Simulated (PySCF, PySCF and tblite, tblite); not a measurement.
# C₃H₁₃BrOSi₃: conformers and averaged spectra

Aim: find the conformers of C₃H₁₃BrOSi₃ (`C[Si](C)(C)[SiH2]O[SiH2]Br`), weigh them, and average their properties.

Computed with tblite 0.8.0 (tight binding) and PySCF 2.14.0 (DFT, with response routines of our own); each step states its level. Atoms count from 0 throughout.

## 1. The molecule as given

21 atoms, charge 0, multiplicity 1; geometry from: MMFF94s geometry.

Bonds of the start (Å): C0–H10 1.10, C0–H8 1.10, C0–H9 1.10, C0–Si1 1.85, C2–H11 1.11, C2–H12 1.08, C2–H13 1.10, C3–H14 1.10, C3–H15 1.09, C3–H16 1.09, O5–Si6 1.66, Si1–C2 1.85, Si1–C3 1.86, Si1–Si4 2.34, Si4–H17 1.48, Si4–H18 1.48, Si4–O5 1.65, Si6–Br7 2.20, Si6–H19 1.47, Si6–H20 1.48.

## 2. GFN2-xTB relaxation, conformer 1

Job settings and geometry (Å):

```
{"job": {"xc": "GFN2-xTB", "basis": "xTB", "kind": "relax"}, "charge": 0, "multiplicity": 1}
C     -2.523800     0.716600     0.932800
Si    -0.970300    -0.055000     0.282800
C     -0.788500     0.224300    -1.534800
C     -0.922200    -1.867800     0.685800
Si     0.825500     0.968000     1.377100
O      2.253100     0.231800     0.994700
Si     3.349700     0.135200    -0.243700
Br     3.072200    -1.799700    -1.263200
H     -3.404400     0.266000     0.459600
H     -2.634000     0.579600     2.019300
H     -2.557100     1.792000     0.724400
H     -1.651300    -0.208000    -2.073600
H      0.107200    -0.229300    -1.924800
H     -0.762400     1.296100    -1.773200
H     -1.002100    -2.036000     1.774800
H     -1.757400    -2.396600     0.226500
H      0.007700    -2.335000     0.349200
H      0.887900     2.391800     0.970000
H      0.610900     0.894600     2.841200
H      3.125700     1.235700    -1.199800
H      4.724600     0.212800     0.303500
```

The run is started by

```sh
$ OMP_NUM_THREADS=1 python ens_run.py task.json out
```

One launch serves the whole session.

Log:

```text
step      E/eV     max force
  0    -721.69729    1.870
  1    -721.84472    0.700
  2    -721.88640    0.502
  3    -721.91888    0.467
  4    -721.95452    0.681
  5    -721.98589    0.605
  6    -722.01866    0.397
  7    -722.04585    0.451
  8    -722.06152    0.337
  9    -722.06837    0.175
 10    -722.07264    0.173
 11    -722.07656    0.170
 12    -722.08065    0.198
 13    -722.08488    0.150
 14    -722.08864    0.129
 15    -722.09122    0.136
 16    -722.09298    0.111
 17    -722.09454    0.092
 18    -722.09623    0.092
 19    -722.09828    0.108
 20    -722.10045    0.137
 21    -722.10241    0.113
 22    -722.10409    0.089
 23    -722.10569    0.099
 24    -722.10737    0.094
 25    -722.10911    0.121
 26    -722.11070    0.106
 27    -722.11215    0.117
 28    -722.11368    0.117
 29    -722.11531    0.108
 30    -722.11691    0.135
 31    -722.11841    0.124
 32    -722.11983    0.111
 33    -722.12115    0.111
 34    -722.12224    0.086
 35    -722.12307    0.056
 36    -722.12377    0.069
 37    -722.12447    0.061
 38    -722.12507    0.059
 39    -722.12553    0.049
 40    -722.12593    0.055
 41    -722.12641    0.059
 42    -722.12699    0.058
 43    -722.12752    0.047
 44    -722.12791    0.040
 45    -722.12791    0.040
 46    -722.12808    0.034
 47    -722.12865    0.031
 48    -722.12876    0.030
 49    -722.12910    0.037
 50    -722.12926    0.038
 51    -722.12945    0.030
 52    -722.12957    0.026
 53    -722.12971    0.026
 54    -722.12987    0.043
 55    -722.13010    0.062
 56    -722.13038    0.069
 57    -722.13066    0.057
 58    -722.13088    0.039
 59    -722.13105    0.033
 60    -722.13119    0.036
 61    -722.13133    0.034
 62    -722.13147    0.027
 63    -722.13159    0.023
 64    -722.13169    0.022
 65    -722.13177    0.018
 66    -722.13183    0.021
 67    -722.13189    0.021
 68    -722.13194    0.017
 69    -722.13201    0.019
 70    -722.13206    0.015
 71    -722.13211    0.018
 72    -722.13216    0.015
 73    -722.13221    0.016
 74    -722.13228    0.019
 75    -722.13237    0.021
 76    -722.13248    0.025
 77    -722.13260    0.028
 78    -722.13272    0.029
 79    -722.13286    0.032
 80    -722.13302    0.037
 81    -722.13318    0.037
 82    -722.13333    0.033
 83    -722.13346    0.030
 84    -722.13359    0.030
 85    -722.13372    0.035
 86    -722.13383    0.036
 87    -722.13392    0.025
 88    -722.13398    0.022
 89    -722.13404    0.019
 90    -722.13410    0.026
 91    -722.13416    0.028
 92    -722.13422    0.023
 93    -722.13427    0.019
 94    -722.13432    0.018
 95    -722.13437    0.019
 96    -722.13440    0.015
 97    -722.13443    0.014
 98    -722.13446    0.014
 99    -722.13450    0.024
100    -722.13457    0.029
101    -722.13467    0.033
102    -722.13476    0.023
103    -722.13483    0.017
104    -722.13488    0.017
105    -722.13493    0.022
106    -722.13499    0.024
107    -722.13508    0.019
108    -722.13521    0.026
109    -722.13531    0.028
110    -722.13541    0.023
111    -722.13548    0.016
112    -722.13554    0.015
113    -722.13560    0.018
114    -722.13570    0.019
115    -722.13580    0.017
116    -722.13590    0.017
117    -722.13599    0.018
118    -722.13607    0.016
119    -722.13614    0.016
120    -722.13620    0.013
121    -722.13624    0.012
122    -722.13626    0.010
123    -722.13628    0.009
124    -722.13631    0.010
125    -722.13638    0.013
126    -722.13641    0.013
127    -722.13644    0.008
128    -722.13645    0.009
129    -722.13648    0.015
130    -722.13652    0.022
131    -722.13659    0.031
132    -722.13667    0.030
133    -722.13674    0.020
134    -722.13679    0.013
135    -722.13683    0.012
136    -722.13686    0.014
137    -722.13689    0.011
138    -722.13691    0.010
139    -722.13693    0.011
140    -722.13695    0.016
141    -722.13697    0.020
142    -722.13700    0.020
143    -722.13703    0.017
144    -722.13705    0.015
145    -722.13708    0.012
146    -722.13710    0.010
147    -722.13712    0.010
148    -722.13713    0.008
149    -722.13713    0.007
150    -722.13714    0.005
151    -722.13714    0.006
152    -722.13715    0.008
153    -722.13716    0.009
154    -722.13716    0.009
155    -722.13717    0.009
156    -722.13718    0.010
157    -722.13719    0.010
158    -722.13720    0.009
159    -722.13721    0.010
160    -722.13723    0.010
161    -722.13724    0.009
162    -722.13725    0.010
163    -722.13727    0.008
164    -722.13728    0.009
165    -722.13729    0.008
166    -722.13730    0.009
167    -722.13731    0.008
168    -722.13732    0.005
169    -722.13732    0.005
170    -722.13733    0.006
171    -722.13733    0.006
172    -722.13733    0.005
173    -722.13733    0.004
174    -722.13734    0.003
```

Wall time 4.6 s (1 thread of Intel Xeon Platinum 8488C, shared host).

The energy fell by 0.440 eV, and the atoms moved 0.34 Å (root mean square).

**GFN2-xTB relaxation, conformer 2**

Job settings and geometry (Å):

```
{"job": {"xc": "GFN2-xTB", "basis": "xTB", "kind": "relax"}, "charge": 0, "multiplicity": 1}
C     -1.257700     0.111900    -1.648600
Si    -0.898700    -0.091000     0.220200
C     -2.370800    -1.016200     1.017200
C     -0.800000     1.653500     1.003000
Si     1.002100    -1.362900     0.650600
O      2.275000    -0.747200    -0.234500
Si     3.374500     0.287400    -0.781100
Br     2.277900     2.040600    -1.552000
H     -0.515200     0.746200    -2.124600
H     -1.256600    -0.846000    -2.163000
H     -2.228700     0.570900    -1.816400
H     -3.299700    -0.474600     0.868300
H     -2.233600    -1.137200     2.087900
H     -2.500900    -2.007100     0.591900
H     -0.528100     1.606400     2.054700
H     -0.066000     2.274000     0.496200
H     -1.755300     2.167900     0.937500
H      1.526400    -1.335000     2.041700
H      1.039000    -2.774500     0.196500
H      4.213600     0.796400     0.296700
H      4.033500    -0.325200    -1.925700
```

Log:

```text
step      E/eV     max force
  0    -722.11951    0.396
  1    -722.12530    0.212
  2    -722.12979    0.132
  3    -722.13049    0.126
  4    -722.13163    0.059
  5    -722.13184    0.060
  6    -722.13229    0.036
  7    -722.13243    0.035
  8    -722.13255    0.025
  9    -722.13263    0.031
 10    -722.13274    0.031
 11    -722.13283    0.026
 12    -722.13290    0.013
 13    -722.13293    0.011
 14    -722.13295    0.008
 15    -722.13295    0.006
 16    -722.13296    0.005
 17    -722.13297    0.005
 18    -722.13297    0.007
 19    -722.13298    0.008
 20    -722.13299    0.006
 21    -722.13299    0.007
 22    -722.13300    0.007
 23    -722.13301    0.009
 24    -722.13302    0.010
 25    -722.13303    0.010
 26    -722.13304    0.011
 27    -722.13305    0.006
 28    -722.13306    0.008
 29    -722.13307    0.008
 30    -722.13308    0.009
 31    -722.13309    0.008
 32    -722.13310    0.009
 33    -722.13310    0.007
 34    -722.13311    0.010
 35    -722.13313    0.012
 36    -722.13315    0.013
 37    -722.13316    0.011
 38    -722.13317    0.006
 39    -722.13317    0.006
 40    -722.13318    0.007
 41    -722.13318    0.013
 42    -722.13320    0.017
 43    -722.13321    0.014
 44    -722.13322    0.007
 45    -722.13323    0.007
 46    -722.13323    0.007
 47    -722.13324    0.009
 48    -722.13325    0.009
 49    -722.13325    0.006
 50    -722.13326    0.006
 51    -722.13326    0.006
 52    -722.13327    0.006
 53    -722.13327    0.005
 54    -722.13327    0.005
 55    -722.13328    0.008
 56    -722.13328    0.012
 57    -722.13329    0.012
 58    -722.13330    0.008
 59    -722.13331    0.004
 60    -722.13331    0.005
 61    -722.13331    0.008
 62    -722.13332    0.010
 63    -722.13333    0.007
 64    -722.13333    0.004
```

Run time: 1.5 s. Hardware: 1 thread of Intel Xeon Platinum 8488C, shared host.

The energy fell by 0.014 eV, and the atoms moved 0.03 Å (root mean square).

(Part 1 of 4 ends here.)
